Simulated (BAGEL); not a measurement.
# RI-MP2/cc-pVTZ (density fitting with qzvpp-jkfit) run of GaCl (SMILES [Cl][Ga])

What is the energy change on altering one bond length of GaCl at RI-MP2/cc-pVTZ (density fitting with qzvpp-jkfit)? 

The results are computed with BAGEL 1.2.2.

18 further runs of the same task are left out: 6 that didn't finish, 12 set aside as unsound or not needed.

**1. The molecule**

The species is GaCl (2 atoms), meant as a singlet with charge 0. SMILES: `[Cl][Ga]`. The shape comes from GFN2-xTB, which is rough for such elements, and wasn't checked as a minimum.

Bond lengths: Cl1–Ga2 2.169 Å.

**2. The energy at RI-MP2/cc-pVTZ (density fitting with qzvpp-jkfit)**

Input file calc.json:

```json
{ "bagel" : [

{
  "title" : "molecule",
  "basis" : "cc-pvtz.json",
  "df_basis" : "qzvpp-jkfit",
  "angstrom" : true,
  "geometry" : [
    { "atom" : "Cl", "xyz" : [       0.000000,       0.000000,       0.000000 ] },
    { "atom" : "Ga", "xyz" : [       0.000000,       0.000000,       2.168600 ] }
  ]
},

{ "title" : "hf" },

{ "title" : "mp2", "ncore" : 14 }

]}
```

The basis set cc-pVTZ is read from a file made from the Basis Set Exchange's data (not shown).

Run with:

```bash
$ BAGEL_NUM_THREADS=1 BAGEL calc.json > calc.out
```

Standard output:

```text
* using 1 threads per process

  ===============================================================
  ===============================================================

  *** Geometry ***

  { "atom" : "Cl", "xyz" : [      0.000000,      0.000000,      0.000000 ] },
  { "atom" : "Ga", "xyz" : [      0.000000,      0.000000,      4.098060 ] },

  Number of auxiliary basis functions:      394

  Since a DF basis is specified, we compute 2- and 3-index integrals:
    o Being stored without compression. Storage requirement is 0.019 GB

  Number of basis functions:       77
  Number of electrons      :       48

    * METHOD: MOLECULE                             0.18

  *** RHF ***

  === Nuclear Repulsion ===
   128.5974315333

      * DIIS with orbital gradients will be used.

  === RHF iteration (cc-pvtz.json) ===
      0      -2382.83113521          0.00948837           0.04
      1      -2382.87075370          0.00427590           0.04
      2      -2382.87850423          0.00070427           0.04
      3      -2382.87896832          0.00016593           0.04
      4      -2382.87899215          0.00007283           0.04
      5      -2382.87899605          0.00001947           0.04
      6      -2382.87899635          0.00000373           0.04
      7      -2382.87899636          0.00000114           0.04
      8      -2382.87899636          0.00000029           0.04
      9      -2382.87899636          0.00000006           0.04
     10      -2382.87899636          0.00000002           0.04
     11      -2382.87899636          0.00000001           0.04
    * SCF iteration converged.

    * Permanent dipole moment:
           (    0.000000,    -0.000000,    -0.789841) a.u.

    * METHOD: HF                                   0.69

  *** RHF ***

  === Nuclear Repulsion ===
   128.5974315333

      * DIIS with orbital gradients will be used.

  === RHF iteration (cc-pvtz.json) ===
      0      -2382.87899636          0.00000000           0.04
    * SCF iteration converged.

    * Permanent dipole moment:
           (    0.000000,    -0.000000,    -0.789840) a.u.

  === DF-MP2 calculation ===

    * freezing 14 orbitals
    * 3-index integral transformation done
    * assembly done

      MP2 correlation energy:   -0.3113919412      0.02

      MP2 total energy:       -2383.1903882976

    * METHOD: MP2                                  0.11

  ===============================================================
```

Run time: 1.1 s. Hardware: 1 thread of Arm Neoverse V1, shared host; peak memory 0.095 GiB.

**3. The distorted shape, same level**

Input file input.json:

```json
{ "bagel": [

{
  "title": "molecule",
  "basis": "cc-pvtz.json",
  "df_basis": "qzvpp-jkfit",
  "angstrom": true,
  "geometry": [
    { "atom": "Cl", "xyz": [       0.000000,       0.000000,      -1.734900 ] },
    { "atom": "Ga", "xyz": [       0.000000,       0.000000,       2.168600 ] }
  ]
},

{
  "title": "hf"
},

{
  "title": "mp2",
  "ncore": 14
}

]}
```

The basis set cc-pVTZ is read from a file made from the Basis Set Exchange's data (not shown).

Run with:

```bash
$ BAGEL_NUM_THREADS=1 BAGEL input.json > input.out
```

Standard output:

```text
* using 1 threads per process

  ===============================================================
  ===============================================================

  *** Geometry ***

  { "atom" : "Cl", "xyz" : [      0.000000,      0.000000,     -3.278486 ] },
  { "atom" : "Ga", "xyz" : [      0.000000,      0.000000,      4.098060 ] },

  Number of auxiliary basis functions:      394

  Since a DF basis is specified, we compute 2- and 3-index integrals:
    o Being stored without compression. Storage requirement is 0.019 GB

  Number of basis functions:       77
  Number of electrons      :       48

    * METHOD: MOLECULE                             0.17

  *** RHF ***

  === Nuclear Repulsion ===
    71.4426514725

      * DIIS with orbital gradients will be used.

  === RHF iteration (cc-pvtz.json) ===
      0      -2382.70427674          0.00898709           0.04
      1      -2382.76345219          0.00417990           0.04
      2      -2382.77501823          0.00057718           0.04
      3      -2382.77540559          0.00017013           0.04
      4      -2382.77545009          0.00006773           0.04
      5      -2382.77545651          0.00002881           0.04
      6      -2382.77545827          0.00000627           0.04
      7      -2382.77545833          0.00000195           0.04
      8      -2382.77545834          0.00000051           0.04
      9      -2382.77545834          0.00000011           0.04
     10      -2382.77545834          0.00000004           0.04
     11      -2382.77545834          0.00000002           0.04
     12      -2382.77545834          0.00000000           0.04
    * SCF iteration converged.

    * Permanent dipole moment:
           (    0.000000,     0.000000,    -5.854200) a.u.

    * METHOD: HF                                   0.75

  *** RHF ***

  === Nuclear Repulsion ===
    71.4426514725

      * DIIS with orbital gradients will be used.

  === RHF iteration (cc-pvtz.json) ===
      0      -2382.77545834          0.00000000           0.04
    * SCF iteration converged.

    * Permanent dipole moment:
           (   -0.000000,     0.000000,    -5.854199) a.u.

  === DF-MP2 calculation ===

    * freezing 14 orbitals
    * 3-index integral transformation done
    * assembly done

      MP2 correlation energy:   -0.2952808416      0.02

      MP2 total energy:       -2383.0707391784

    * METHOD: MP2                                  0.11

  ===============================================================
```

Wall time 1.1 s (1 thread of Arm Neoverse V1, shared host); peak memory 0.094 GiB.

**4. Results**

Level: RI-MP2/cc-pVTZ (density fitting with qzvpp-jkfit), 14 core orbitals frozen.

```
                                                           quantity           value
                                          first shape: total energy  -2383.19039 Eh
          first shape: correlation energy (14 core orbitals frozen)      -311.4 mEh
                                      distorted shape: total energy  -2383.07074 Eh
      distorted shape: correlation energy (14 core orbitals frozen)      -295.3 mEh
energy change with the Cl1–Ga2 bond stretched from 2.169 to 3.904 Å        3.256 eV
```

What this shows: With the Cl1–Ga2 bond stretched from 2.169 to 3.904 Å the energy rises by 3.26 eV (314 kJ/mol). The first shape isn't relaxed at this level, so the change isn't measured from a minimum.
